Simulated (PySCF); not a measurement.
# AtO₃⁺: structure of the singlet

The task is one start of a wider search on AtO₃⁺: the singlet, from a PBE0 minimum start. It is relaxed, tested by its Hessian and followed downhill if it is a saddle.

Method: PBE0, basis At def2-TZVP with ECP60, O def2-TZVP, scalar-relativistic core potentials, no spin–orbit coupling, density fitting; program: PySCF 2.14.0.

## (1) The starting structure

4 atoms, charge 1, spin multiplicity 1.

Bond lengths: At1–O2 2.023 Å, At1–O3 2.023 Å, At1–O4 1.827 Å, O2–O3 1.462 Å. Angles: O2–At1–O3 42.3°, O2–At1–O4 104.8°, O3–At1–O4 104.8°, At1–O2–O3 68.8°, At1–O3–O2 68.8°.

Coordinates in bohr (charge 1 multiplicity 1):
```
At    0.2302    0.3695    0.0000
O     0.0000   -3.1889   -1.3810
O     0.0000   -3.1889    1.3810
O    -3.0227    1.5274    0.0000
```

## (2) Finding the electronic state

One driver script runs all steps and calls PySCF; scf.py shows how it sets up the SCF of each step. The optimiser is the driver's own. After this first run the driver tries any further starts and a stability analysis.

scf.py

```python
from pyscf import gto, scf, dft
mol = gto.M(atom='''
At     0.121840     0.195510    -0.000000
O     -0.000000    -1.687470    -0.730780
O     -0.000000    -1.687470     0.730780
O     -1.599570     0.808250     0.000000''',
    basis={'At': 'def2-TZVP', 'O': 'def2-TZVP'},
    ecp={'At': 'def2-TZVP'},
    charge=1, spin=0)
mf = dft.RKS(mol, xc='PBE0')
mf.grids.atom_grid = (50, 194)
aux = {'At': 'def2-universal-JKFIT', 'O': 'def2-universal-JKFIT'}
mf = mf.density_fit(auxbasis=aux)
mf.conv_tol = 1e-08
mf.diis_space = 10
mf.max_cycle = 60
mf.init_guess = 'minao'
mf.verbose = 4
mf.kernel()
```

On the command line:

```bash
$ OMP_NUM_THREADS=4 python axn.py task.json out
```

Standard output, shortened:

```text
[... the frontier levels of the middle cycles are left out ...]
init E= -451.071406956654
  HOMO = -0.738175788719928  LUMO = -0.727963562381133  gap/eV = 0.27789
cycle= 1 E= -485.268792832491  delta_E= -34.2  |g|= 3.31  |ddm|= 12.9
  HOMO = -0.360230177744314  LUMO = -0.341907978708706  gap/eV = 0.49857
cycle= 2 E= -480.294667437725  delta_E= 4.97  |g|= 5.46  |ddm|= 8.91
  HOMO = -0.319209326707355  LUMO = -0.293580278721411  gap/eV = 0.69740
cycle= 3 E= -486.159928074443  delta_E= -5.87  |g|= 2.25  |ddm|= 4.73
cycle= 4 E= -486.113749854544  delta_E= 0.0462  |g|= 2.34  |ddm|=  2.8
cycle= 5 E= -487.178235409181  delta_E= -1.06  |g|= 0.992  |ddm|= 1.93
cycle= 6 E= -487.393580799959  delta_E= -0.215  |g|= 0.217  |ddm|= 0.922
cycle= 7 E= -487.402274625459  delta_E= -0.00869  |g|= 0.056  |ddm|= 0.189
cycle= 8 E= -487.403277510431  delta_E= -0.001  |g|= 0.0222  |ddm|= 0.0787
cycle= 9 E= -487.403415370943  delta_E= -0.000138  |g|= 0.0164  |ddm|= 0.0381
cycle= 10 E= -487.403528479358  delta_E= -0.000113  |g|= 0.00306  |ddm|= 0.0312
cycle= 11 E= -487.403540078298  delta_E= -1.16e-05  |g|= 0.00145  |ddm|= 0.0147
cycle= 12 E= -487.403540858895  delta_E= -7.81e-07  |g|= 0.000837  |ddm|= 0.00238
cycle= 13 E= -487.40354121172  delta_E= -3.53e-07  |g|= 0.000236  |ddm|= 0.00198
cycle= 14 E= -487.403541254865  delta_E= -4.31e-08  |g|= 0.000104  |ddm|= 0.00112
cycle= 15 E= -487.403541257192  delta_E= -2.33e-09  |g|= 1.53e-05  |ddm|= 8e-05
  HOMO = -0.542509245777278  LUMO = -0.4115781903892  gap/eV = 3.56282
Extra cycle  E= -487.403541256391  delta_E= 8.01e-10  |g|= 6.3e-05  |ddm|= 5.43e-05
converged SCF energy = -487.403541256391
```

This step, with its further starts and checks, took 7.1 s on 4 threads of Arm Neoverse V1, shared host.

The test of internal stability found no lower closed-shell solution.

## (3) Relaxing the singlet from the PBE0 minimum start

The program finds Cs symmetry in the start, which this walk keeps. Threshold on the gradient: 0.0003 Eh/bohr, with a further test on the energy change.

Edit scf.py of step 2 so:

```diff
@@ -3,4 +3,4 @@
-At     0.121840     0.195510    -0.000000
-O     -0.000000    -1.687470    -0.730780
-O     -0.000000    -1.687470     0.730780
-O     -1.599570     0.808250     0.000000''',
+At     0.121841     0.195508     0.000000
+O      0.000001    -1.687472    -0.730780
+O      0.000001    -1.687472     0.730780
+O     -1.599569     0.808248     0.000000''',
@@ -17 +16,0 @@
-mf.init_guess = 'minao'
```

The optimiser's trace:

| step | energy (Eh) | change (kJ/mol) | largest symmetric gradient (Eh/bohr) |
| --- | --- | --- | --- |
| 0 | -487.403541 | 0.00 | 0.00018 |

The walk took 2.2 s.

Geometry (Å) and forces (eV/Å) at some steps:

```
step 0
At   0.122   0.196   0.000  -0.005   0.001   0.000
O    0.000  -1.687  -0.731   0.007  -0.003   0.004
O    0.000  -1.687   0.731   0.007  -0.003  -0.004
O   -1.600   0.808   0.000  -0.008   0.005   0.000
```

It settles in Cs symmetry, 0.0 kJ/mol below the start, after 0 steps: At–O 1.827 Å, At–O 2.023 Å (×2), O–O 1.462 Å; At–O–O 68.8° (×2), O–At–O 42.3°, O–At–O 104.8° (×2).

## (4) Hessian and properties

On the finer grid the gradient is checked again; gradients at displacements of ±0.02 bohr then give force constants and infrared intensities.

Edit scf.py of step 3 so:

```diff
@@ -3,4 +3,4 @@
-At     0.121841     0.195508     0.000000
-O      0.000001    -1.687472    -0.730780
-O      0.000001    -1.687472     0.730780
-O     -1.599569     0.808248     0.000000''',
+At     0.122155     0.195718     0.000000
+O     -0.000170    -1.687380    -0.730723
+O     -0.000170    -1.687380     0.730723
+O     -1.599544     0.807853     0.000000''',
@@ -11 +11 @@
-mf.grids.atom_grid = (50, 194)
+mf.grids.atom_grid = (75, 302)
@@ -14 +14 @@
-mf.conv_tol = 1e-08
+mf.conv_tol = 1e-10
```

The driver hands on the density of the step before, so the log starts near convergence.

Log of the central SCF (cycles and frontier levels):

```text
init E= -487.403463506359
  HOMO = -0.542471820770594  LUMO = -0.411590938687883  gap/eV = 3.56145
cycle= 1 E= -487.403463506342  delta_E= 1.65e-11  |g|= 8.93e-06  |ddm|= 7.84e-06
  HOMO = -0.542469737120289  LUMO = -0.41159070156181  gap/eV = 3.56140
Extra cycle  E= -487.403463506056  delta_E= 2.86e-10  |g|= 3.81e-05  |ddm|= 3e-05
converged SCF energy = -487.403463506056
```

The whole step took 53 s.

Geometry: Cs; At–O 1.827 Å, At–O 2.024 Å (×2), O–O 1.461 Å; At–O–O 68.8° (×2), O–At–O 42.3°, O–At–O 104.8° (×2).

Modes, for the most abundant isotopes:

```tsv
symmetry	ω (cm⁻¹)	IR (km/mol)
a'	229	8.1
a''	237	2.9
a'	475	1.2
a''	596	3.2
a'	897	18.0
a'	939	16.3
```

No imaginary mode, so this is a minimum.

Properties at this point:

```
Dipole moment about the centre of mass                          : 3.82 D
Highest occupied level                                          : -14.76 eV
Lowest empty level                                              : -11.20 eV
Rotational constants                                            : 0.2927, 0.1295, 0.1097 cm⁻¹
Zero-point energy                                               : 20.2 kJ/mol
Principal polarisabilities                                      : 29.7, 34.9, 54.8 bohr³
Principal traceless quadrupole moments about the centre of mass : -5.20, 2.49, 2.71 D Å
Entropy at 298.15 K and 1 bar                                   : 306.2 J/(mol K)
Heat capacity Cp at 298.15 K                                    : 62.0 J/(mol K)
Enthalpy at 298.15 K above 0 K                                  : 13.93 kJ/mol
Rotational symmetry number                                      : 1
```

Populations by atom (charges in e):

| atom | Mulliken | Löwdin | polar tensor | Mayer order to At1 |
| --- | --- | --- | --- | --- |
| At1 | 1.52 | 1.65 | 1.51 | – |
| O2,3 | -0.10 | -0.14 | -0.10 | 0.98 |
| O4 | -0.32 | -0.36 | -0.31 | 1.91 |

Outer orbital energies (eV). occupied: -20.71, -19.84, -19.78, -18.50, -17.67, -16.22, -15.65, -14.76; empty: -11.20, -9.15, -8.33, -6.51.

Mulliken populations on At1 (outside its core potential): s 3.94, p 8.97, d 10.36, f 0.21.

## (5) Summary of results

| quantity | value |
| --- | --- |
| minimum | singlet, Cs |
| geometry | At–O 1.827 Å, At–O 2.024 Å (×2), O–O 1.461 Å; At–O–O 68.8° (×2), O–At–O 42.3°, O–At–O 104.8° (×2) |
| wavenumbers (cm⁻¹) | 229 (a'), 237 (a''), 475 (a'), 596 (a''), 897 (a'), 939 (a') |
| dipole moment (centre of mass) | 3.82 D |
| highest occupied, lowest empty level | -14.76, -11.20 eV |
| polar-tensor charge of At1 | +1.51 e |
| zero-point energy | 20.2 kJ/mol |
| entropy at 298.15 K | 306.2 J/(mol K) |

**Reading.** The PBE0 minimum start keeps its Cs symmetry and ends in a minimum. The strongest infrared band lies at 897 cm⁻¹ (a'). Other starts or spin states, not run here, may lie lower. Spin–orbit coupling, left out here, can matter for elements this heavy.

The search up to here took 62 s.
